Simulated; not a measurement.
**C2 sheet, C4 sheet, C6 sheet and more: single point**

The task, for C2 sheet, C4 sheet, C6 sheet and more: 12 runs in a chain (single point).

Method: DFT PBE, scalar-relativistic, plane waves, PAW, and further levels as typed in the inputs.

## Step 1: The starting structure

It takes space group P6/mmm (No. 191, hexagonal). Conventional cell: a = 2.460 Å, b = 2.460 Å, c = 16.000 Å, α = 90.00°, β = 90.00°, γ = 120.00°. C (site symmetry -6m2) has 3 C at 1.42 Å as nearest neighbours.

As a file:

```xyz
2
Lattice="2.4600 0.0000 0.0000 -1.2300 2.1304 0.0000 0.0000 0.0000 16.0000" Properties=species:S:1:pos:R:3 pbc="T T T"
C     0.0000    0.0000    8.0000
C     0.0000    1.4203    8.0000
```

## Step 2: Single point: C2 sheet, no spin

Contents of input.yaml:

```yaml
crystal:
  lattice:
    - [2.46, 0.0, 0.0]
    - [-1.23, 2.1304224933, 0.0]
    - [0.0, 0.0, 16.0]
  atoms:
    - { symbol: C, position: [0.0, 0.0, 0.5] }
    - { symbol: C, position: [0.3333333333, 0.6666666667, 0.5] }
scf:
  occupations: { method: gaussian, width: 0.02 }
output:
  forces: true
  stress: false
  write_density: true
  write_potential: true
  elf: true
  volumetric_format: npy
kpoints:
  mp_grid: { grid: [36, 36, 1] }
efield:
  axis: 3
  dipole_correction: true
hamiltonian:
  xc: pbe
```

Launch:

```console
$ dft run input.yaml --threads 4 --pin off --max-ram 11264MiB --backend cpu --events-out ev --progress --plain --runs-dir out
```

The program printed, shortened:

```text
Warning: RAYON_NUM_THREADS=4 ignored (pool sized by the plan → 4); use --threads N
[...]
Pseudopotentials: kind: paw
Pseudopotential: C, paw, valence charge 4, recommended cutoff 420 eV (normal), C.paw
Functional definition: PBE
[...]
Crystal: 2 atoms, lattice volume = 83.853 Å³
Basis set: ecut = 420 eV, 1583 PW (Γ), exchange–correlation on 36×36×216 points (8 copies of the dense FFT grid, shifted against one another)
Bands: 8, of which v1, the nominal top of the filled ones, is band 4 counted from 1 (3 counted from 0)
Symmetry: 12 space group operations
k-points: 127 of 1296
[...]
SCF iter   1: F=—  HF=-501.884298 eV  |F-HF|=—  |Δ(HF+E_count)|=         —  Δρ=1.89e-3  dr2=2.66e-3  ethr=1.77e-3  p=0.000 e·Å  D=2.85e-14 V/Å  ΔV_dip=-0.00 eV  dr2_dipole=5.14e-12  V_vac-E_F(+/−)=4.32/4.32 eV  ⟨swp⟩=5.9  Hψ=8242  notcnv=0
[...]
SCF iter   6: F=-501.884343 eV  HF=-501.884343 eV  |F-HF|=7.16e-12  |Δ(HF+E_count)|=   1.09e-9  Δρ=5.04e-8  dr2=4.32e-12  ethr=3.34e-12  p=0.000 e·Å  D=4.39e-7 V/Å  ΔV_dip=-0.00 eV  dr2_dipole=5.56e-13  V_vac-E_F(+/−)=4.22/4.22 eV  ⟨swp⟩=6.3  Hψ=6220  notcnv=0
[...]
WARN: The output density's exchange-correlation potential varies sharply where the density is thin. Do not read a vacuum level from v_tot or v_xc, or from such a field of the output density. On a cell that repeats whose density bears no net charge and no dipole along the vacuum's axis use [...]
SCF converged after 6 iterations
Free energy (F): -501.884343 eV
[...]
E sigma→0 (E₀):  -501.884326 eV
Entropy (-TS):   -0.000035 eV (-0.017 meV/atom)
Fermi energy:    -1.856516 eV
Dipole field:    D = -0.000001 V/Å  (p = -0.000001 e·Å, saw-weighted, corrected)
Work function:   Φ+ = 4.2237 eV   Φ− = 4.2237 eV
Levels:          The Fermi level and band energies are counted from a zero that moves with the ramp; work functions are not
[...]
--- Forces (eV/Å), atoms counted from 1 ---
  atom   1  C     -0.00000000    -0.00000000     0.00000248
  atom   2  C     -0.00000000     0.00000000     0.00000248
[...]
--- Band table (eV; the first three rows and the last of 127) ---
  k-point 0: bands = ["-21.4381", "-9.5270", "-4.9021", "-4.9021", "1.3728", "2.2343", "2.7174", "4.3072"]
[...]
```

It took 3.9 s on 4 threads of Arm Neoverse V1, shared host; peak memory 0.45 GiB.

Density in a lattice plane of the grid's cell (edges 2.46 and 2.46 Å, at 0.500 of the third edge), which holds C.

Ten even steps from '0' (0.17 e/Å³) to '9' (2.10 e/Å³):
```
899998766555555667899998
999999877666677788999988
999999988877889999999888
888999999889999998887777
678899999899999887666666
567899998899988765544445
456788988888876543333334
456788888887654332222223
346789999876533211111122
346789998764321110000112
356899987643211000000112
457899976432100000000112
467899865421100000000123
578998764321000000001224
689998654211000000011245
899997653211000000112356
999987643211100011234567
999887643221111122345678
889887654332222234567788
889987655433333455678998
```
Columns run along the first of these edges and rows up along the second, over one cell in 24 and 20 even steps from the bottom left corner. Atoms in the plane (fractional): C at (0.00, 1.00), C at (0.33, 0.67).

ELF in the same plane.

Values, 12 rows by 12 columns:
```
0.13 0.54 0.88 0.89 0.79 0.61 0.62 0.80 0.90 0.88 0.56 0.13
0.57 0.88 0.93 0.85 0.59 0.40 0.60 0.86 0.93 0.87 0.59 0.34
0.81 0.89 0.85 0.56 0.20 0.19 0.56 0.85 0.90 0.79 0.60 0.59
0.79 0.79 0.59 0.20 0.04 0.18 0.55 0.78 0.77 0.63 0.53 0.63
0.65 0.61 0.40 0.19 0.18 0.35 0.56 0.62 0.52 0.39 0.38 0.53
0.55 0.62 0.60 0.56 0.55 0.56 0.51 0.38 0.24 0.17 0.23 0.39
0.65 0.80 0.86 0.85 0.78 0.62 0.38 0.18 0.08 0.07 0.17 0.39
0.79 0.90 0.93 0.90 0.77 0.52 0.24 0.08 0.04 0.07 0.23 0.53
0.81 0.88 0.87 0.79 0.63 0.39 0.17 0.07 0.07 0.17 0.38 0.63
0.56 0.56 0.59 0.60 0.53 0.38 0.23 0.17 0.23 0.38 0.51 0.58
0.13 0.13 0.34 0.59 0.63 0.53 0.39 0.39 0.53 0.63 0.58 0.33
0.01 0.13 0.57 0.81 0.79 0.65 0.55 0.65 0.79 0.81 0.56 0.13
```
Columns run along the first of these edges and rows up along the second, over one cell in 12 and 12 even steps from the bottom left corner. Atoms in the plane (fractional): C at (0.00, 1.00), C at (0.33, 0.67).

Both are smooth fields of the valence electrons: close to the nuclei they are not physical.

Outside the cores ELF peaks at 0.94 on the C–C line, 0.7 Å from C.

## Step 3: Single point

Contents of input.yaml:

```yaml
crystal:
  lattice:
    - [2.46, 0.0, 0.0]
    - [-1.23, 2.1304224933, 0.0]
    - [0.0, 0.0, 19.35]
  atoms:
    - { symbol: C, position: [0.0, 0.0, 0.4134366925] }
    - { symbol: C, position: [0.3333333333, 0.6666666667, 0.4134366925] }
    - { symbol: C, position: [0.3333333333, 0.6666666667, 0.5865633075] }
    - { symbol: C, position: [0.6666666667, 0.3333333333, 0.5865633075] }
scf:
  occupations: { method: gaussian, width: 0.02 }
output:
  forces: true
  stress: false
kpoints:
  mp_grid: { grid: [36, 36, 1] }
efield:
  axis: 3
  dipole_correction: true
hamiltonian:
  xc: pbe
```

Launch:

```console
$ dft run input.yaml --threads 4 --pin off --max-ram 11264MiB --backend cpu --events-out ev --progress --plain --runs-dir out
```

The program printed, shortened:

```text
Warning: RAYON_NUM_THREADS=4 ignored (pool sized by the plan → 4); use --threads N
[...]
[... 3 set-up lines as earlier in the session ...]
[...]
Crystal: 4 atoms, lattice volume = 101.410 Å³
Basis set: ecut = 420 eV, 1919 PW (Γ), exchange–correlation on 36×36×270 points (8 copies of the dense FFT grid, shifted against one another)
Bands: 12, of which v1, the nominal top of the filled ones, is band 8 counted from 1 (7 counted from 0)
Symmetry: 6 space group operations
k-points: 127 of 1296 (time reversal used)
[...]
SCF iter   1: F=—  HF=-1003.740430 eV  |F-HF|=—  |Δ(HF+E_count)|=         —  Δρ=1.97e-3  dr2=5.36e-3  ethr=1.77e-3  p=0.000 e·Å  D=2.09e-14 V/Å  ΔV_dip=-0.00 eV  dr2_dipole=1.24e-11  V_vac-E_F(+/−)=4.53/4.53 eV  ⟨swp⟩=7.2  Hψ=10795  notcnv=0
[...]
SCF iter   6: F=-1003.740952 eV  HF=-1003.740952 eV  |F-HF|=2.17e-8  |Δ(HF+E_count)|=   1.43e-7  Δρ=6.48e-6  dr2=3.69e-8  ethr=5.55e-10  p=0.000 e·Å  D=3.27e-6 V/Å  ΔV_dip=-0.00 eV  dr2_dipole=7.69e-11  V_vac-E_F(+/−)=4.26/4.26 eV  ⟨swp⟩=3.0  Hψ=6770  notcnv=0
[...]
SCF converged after 6 iterations
Free energy (F): -1003.740952 eV
[...]
E sigma→0 (E₀):  -1003.740934 eV
Entropy (-TS):   -0.000035 eV (-0.009 meV/atom)
Fermi energy:    -0.340833 eV
Dipole field:    D = -0.000013 V/Å  (p = -0.000007 e·Å, saw-weighted, corrected)
Work function:   Φ+ = 4.2613 eV   Φ− = 4.2612 eV
Levels:          The Fermi level and band energies are counted from a zero that moves with the ramp; work functions are not
[...]
--- Forces (eV/Å), atoms counted from 1 ---
  atom   1  C     -0.00000000    -0.00000000    -0.06580778
  atom   2  C      0.00000000     0.00000000    -0.05127155
  atom   3  C     -0.00000000    -0.00000000     0.05128767
  atom   4  C      0.00000000     0.00000000     0.06582557
[...]
```

Wall time 3.9 s (4 threads of Arm Neoverse V1, shared host); peak memory 0.49 GiB.

## Step 4: Single point

Contents of input.yaml:

```yaml
crystal:
  lattice:
    - [2.46, 0.0, 0.0]
    - [-1.23, 2.1304224933, 0.0]
    - [0.0, 0.0, 22.7]
  atoms:
    - { symbol: C, position: [0.0, 0.0, 0.3524229075] }
    - { symbol: C, position: [0.3333333333, 0.6666666667, 0.3524229075] }
    - { symbol: C, position: [0.3333333333, 0.6666666667, 0.5] }
    - { symbol: C, position: [0.6666666667, 0.3333333333, 0.5] }
    - { symbol: C, position: [0.0, 0.0, 0.6475770925] }
    - { symbol: C, position: [0.3333333333, 0.6666666667, 0.6475770925] }
scf:
  occupations: { method: gaussian, width: 0.02 }
output:
  forces: true
  stress: false
kpoints:
  mp_grid: { grid: [36, 36, 1] }
efield:
  axis: 3
  dipole_correction: true
hamiltonian:
  xc: pbe
```

Launch:

```console
$ dft run input.yaml --threads 4 --pin off --max-ram 11264MiB --backend cpu --events-out ev --progress --plain --runs-dir out
```

The program printed, shortened:

```text
[...]
SCF converged after 9 iterations
Free energy (F): -1505.596782 eV
[...]
E sigma→0 (E₀):  -1505.596753 eV
Entropy (-TS):   -0.000058 eV (-0.010 meV/atom)
Fermi energy:    0.746387 eV
Dipole field:    D = 0.000000 V/Å  (p = 0.000000 e·Å, saw-weighted, corrected)
Work function:   Φ+ = 4.2653 eV   Φ− = 4.2653 eV
Levels:          The Fermi level and band energies are counted from a zero that moves with the ramp; work functions are not
[...]
--- Forces (eV/Å), atoms counted from 1 ---
  atom   1  C      0.00000000     0.00000000    -0.06565948
  atom   2  C      0.00000000    -0.00000000    -0.05191616
  atom   3  C      0.00000000     0.00000000     0.00000016
  atom   4  C      0.00000000    -0.00000000     0.00000016
  atom   5  C      0.00000000     0.00000000     0.06565910
  atom   6  C      0.00000000    -0.00000000     0.05191578
[...]
```

It took 6 s on 4 threads of Arm Neoverse V1, shared host; peak memory 0.51 GiB.

## Step 5: Single point

Contents of input.yaml:

```yaml
crystal:
  lattice:
    - [2.46, 0.0, 0.0]
    - [-1.23, 2.1304224933, 0.0]
    - [0.0, 0.0, 26.05]
  atoms:
    - { symbol: C, position: [0.0, 0.0, 0.3071017274] }
    - { symbol: C, position: [0.3333333333, 0.6666666667, 0.3071017274] }
    - { symbol: C, position: [0.3333333333, 0.6666666667, 0.4357005758] }
    - { symbol: C, position: [0.6666666667, 0.3333333333, 0.4357005758] }
    - { symbol: C, position: [0.0, 0.0, 0.5642994242] }
    - { symbol: C, position: [0.3333333333, 0.6666666667, 0.5642994242] }
    - { symbol: C, position: [0.3333333333, 0.6666666667, 0.6928982726] }
    - { symbol: C, position: [0.6666666667, 0.3333333333, 0.6928982726] }
scf:
  occupations: { method: gaussian, width: 0.02 }
output:
  forces: true
  stress: false
  write_density: true
  write_potential: true
  elf: true
  volumetric_format: npy
kpoints:
  mp_grid: { grid: [36, 36, 1] }
efield:
  axis: 3
  dipole_correction: true
hamiltonian:
  xc: pbe
```

Launch:

```console
$ dft run input.yaml --threads 4 --pin off --max-ram 11264MiB --backend cpu --events-out ev --progress --plain --runs-dir out
```

The program printed, shortened:

```text
[...]
WARN: The output density's exchange-correlation potential varies sharply where the density is thin. Do not read a vacuum level from v_tot or v_xc, or from such a field of the output density. On a cell that repeats whose density bears no net charge and no dipole along the vacuum's axis use [...]
SCF converged after 7 iterations
an eigenvalue changed by more than its tolerance at an iteration that met the thresholds in force, so the SCF went on 1 time: the last check found none over its tolerance
Free energy (F): -2007.453203 eV
[...]
E sigma→0 (E₀):  -2007.453176 eV
Entropy (-TS):   -0.000053 eV (-0.007 meV/atom)
Fermi energy:    1.554281 eV
Dipole field:    D = -0.000003 V/Å  (p = -0.000002 e·Å, saw-weighted, corrected)
Work function:   Φ+ = 4.2672 eV   Φ− = 4.2671 eV
Levels:          The Fermi level and band energies are counted from a zero that moves with the ramp; work functions are not
[...]
--- Forces (eV/Å), atoms counted from 1 ---
  atom   1  C      0.00000000    -0.00000000    -0.06587250
  atom   2  C      0.00000000     0.00000000    -0.05158693
  atom   3  C      0.00000000    -0.00000000    -0.00101404
  atom   4  C      0.00000000     0.00000000     0.00016066
  atom   5  C      0.00000000    -0.00000000    -0.00016031
  atom   6  C      0.00000000     0.00000000     0.00101416
  atom   7  C     -0.00000000    -0.00000000     0.05158977
  atom   8  C      0.00000000     0.00000000     0.06587583
[...]
--- Band table (eV; the first three rows and the last of 127) ---
  k-point 0: bands = ["-18.1233", "-18.0519", "-17.9581", "-17.8781", "-6.8482", "-6.4027", "-5.8009", "-5.2583", "-1.4674", "-1.4674", "-1.4662", "-1.4662", "-1.4569", "-1.4569", "-1.4491", "-1.4491", "5.0715", "5.1840", "6.1012", "6.8073", "7.1297", "8.6498", "8.8019", "9.9372"]
[...]
```

Wall time 16 s (4 threads of Arm Neoverse V1, shared host); peak memory 0.62 GiB.

Density in a lattice plane of the grid's cell (edges 2.46 and 26.05 Å, at 0.667 of the third edge), which holds C.

Ten even steps from ' ' (0.00 e/Å³) to '@' (1.73 e/Å³):
```
            
            
            
            
            
++@@@@@@**==
            
..........  
==##%%##==--
            
==##%%##==--
..........  
            
**@@@@@@**==
            
            
            
            
            
            
```
Columns run along the first of these edges and rows up along the second, over one cell in 6 and 20 even steps from the bottom left corner. Atoms in the plane (fractional): C at (0.33, 0.31), C at (0.33, 0.44), C at (0.33, 0.56), C at (0.33, 0.69).

ELF in the same plane.

Ten even steps from '0' (0.00) to '9' (0.78):
```
000000
000000
000000
000000
123211
971796
345432
577654
984896
000000
984896
577753
345432
981796
123211
000000
000000
000000
000000
000000
```
Columns run along the first of these edges and rows up along the second, over one cell in 6 and 20 even steps from the bottom left corner. Atoms in the plane (fractional): C at (0.33, 0.31), C at (0.33, 0.44), C at (0.33, 0.56), C at (0.33, 0.69).

Both are smooth fields of the valence electrons: close to the nuclei they are not physical.

Maxima of ELF outside the ion cores: 0.94 on the C–C line, 0.7 Å from C.

## Step 6: Single point

Contents of input.yaml:

```yaml
crystal:
  lattice:
    - [2.46, 0.0, 0.0]
    - [-1.23, 2.1304224933, 0.0]
    - [0.0, 0.0, 32.75]
  atoms:
    - { symbol: C, position: [0.0, 0.0, 0.2442748092] }
    - { symbol: C, position: [0.3333333333, 0.6666666667, 0.2442748092] }
    - { symbol: C, position: [0.3333333333, 0.6666666667, 0.3465648855] }
    - { symbol: C, position: [0.6666666667, 0.3333333333, 0.3465648855] }
    - { symbol: C, position: [0.0, 0.0, 0.4488549618] }
    - { symbol: C, position: [0.3333333333, 0.6666666667, 0.4488549618] }
    - { symbol: C, position: [0.3333333333, 0.6666666667, 0.5511450382] }
    - { symbol: C, position: [0.6666666667, 0.3333333333, 0.5511450382] }
    - { symbol: C, position: [0.0, 0.0, 0.6534351145] }
    - { symbol: C, position: [0.3333333333, 0.6666666667, 0.6534351145] }
    - { symbol: C, position: [0.3333333333, 0.6666666667, 0.7557251908] }
    - { symbol: C, position: [0.6666666667, 0.3333333333, 0.7557251908] }
scf:
  occupations: { method: gaussian, width: 0.02 }
output:
  forces: true
  stress: false
kpoints:
  mp_grid: { grid: [36, 36, 1] }
efield:
  axis: 3
  dipole_correction: true
hamiltonian:
  xc: pbe
```

Launch:

```console
$ dft run input.yaml --threads 4 --pin off --max-ram 11264MiB --backend cpu --events-out ev --progress --plain --runs-dir out
```

The program printed, shortened:

```text
[...]
SCF converged after 6 iterations
Free energy (F): -3011.165404 eV
[...]
E sigma→0 (E₀):  -3011.165364 eV
Entropy (-TS):   -0.000079 eV (-0.007 meV/atom)
Fermi energy:    2.676415 eV
Dipole field:    D = -0.000008 V/Å  (p = -0.000007 e·Å, saw-weighted, corrected)
Work function:   Φ+ = 4.2685 eV   Φ− = 4.2683 eV
Levels:          The Fermi level and band energies are counted from a zero that moves with the ramp; work functions are not
[...]
--- Forces (eV/Å), atoms counted from 1 ---
  atom   1  C      0.00000000    -0.00000000    -0.06588484
  atom   2  C      0.00000000     0.00000000    -0.05164963
  atom   3  C      0.00000000    -0.00000000    -0.00092485
  atom   4  C      0.00000000     0.00000000     0.00000675
  atom   5  C      0.00000000    -0.00000000    -0.00019507
  atom   6  C      0.00000000     0.00000000     0.00062490
  atom   7  C      0.00000000    -0.00000000    -0.00062420
  atom   8  C      0.00000000     0.00000000     0.00019618
[...]
```

Wall time 13 s (4 threads of Arm Neoverse V1, shared host); peak memory 0.83 GiB.

## Step 7: Single point: LDA

It takes the final geometry of step 2.

Contents of input.yaml:

```yaml
crystal:
  lattice:
    - [2.46, 0.0, 0.0]
    - [-1.23, 2.1304224933, 0.0]
    - [0.0, 0.0, 16.0]
  atoms:
    - { symbol: C, position: [0.0, 0.0, 0.5] }
    - { symbol: C, position: [0.3333333333, 0.6666666667, 0.5] }
scf:
  occupations: { method: gaussian, width: 0.02 }
output: {}
kpoints:
  mp_grid: { grid: [36, 36, 1] }
efield:
  axis: 3
  dipole_correction: true
hamiltonian:
  xc: lda
```

Launch:

```console
$ dft run input.yaml --threads 4 --pin off --max-ram 11264MiB --backend cpu --events-out ev --progress --plain --runs-dir out
```

The program printed, shortened:

```text
Warning: RAYON_NUM_THREADS=4 ignored (pool sized by the plan → 4); use --threads N
[...]
[... 2 set-up lines as earlier in the session ...]
Functional definition: SPW92
[...]
Crystal: 2 atoms, lattice volume = 83.853 Å³
Basis set: ecut = 420 eV, 1583 PW (Γ)
Bands: 8, of which v1, the nominal top of the filled ones, is band 4 counted from 1 (3 counted from 0)
[... 1 set-up line as earlier in the session ...]
k-points: 127 of 1296
[...]
SCF iter   1: F=—  HF=-485.912299 eV  |F-HF|=—  |Δ(HF+E_count)|=         —  Δρ=3.18e-3  dr2=3.30e-3  ethr=1.77e-3  p=0.000 e·Å  D=2.85e-14 V/Å  ΔV_dip=-0.00 eV  dr2_dipole=2.07e-11  V_vac-E_F(+/−)=4.55/4.55 eV  ⟨swp⟩=6.0  Hψ=8347  notcnv=0
[...]
SCF iter   6: F=-485.913080 eV  HF=-485.913080 eV  |F-HF|=2.14e-11  |Δ(HF+E_count)|=   6.84e-9  Δρ=2.04e-7  dr2=9.05e-11  ethr=5.38e-12  p=0.000 e·Å  D=2.08e-6 V/Å  ΔV_dip=-0.00 eV  dr2_dipole=1.24e-11  V_vac-E_F(+/−)=4.53/4.53 eV  ⟨swp⟩=1.0  Hψ=3084  notcnv=0
[...]
SCF converged after 6 iterations
Free energy (F): -485.913080 eV
[...]
E sigma→0 (E₀):  -485.913062 eV
Entropy (-TS):   -0.000035 eV (-0.017 meV/atom)
Fermi energy:    -2.153957 eV
Dipole field:    D = -0.000005 V/Å  (p = -0.000002 e·Å, saw-weighted, corrected)
Work function:   Φ+ = 4.5332 eV   Φ− = 4.5331 eV
Levels:          The Fermi level and band energies are counted from a zero that moves with the ramp; work functions are not
[...]
```

Wall time 1.8 s (4 threads of Arm Neoverse V1, shared host); peak memory 0.41 GiB.

[end of part 1 of 2]
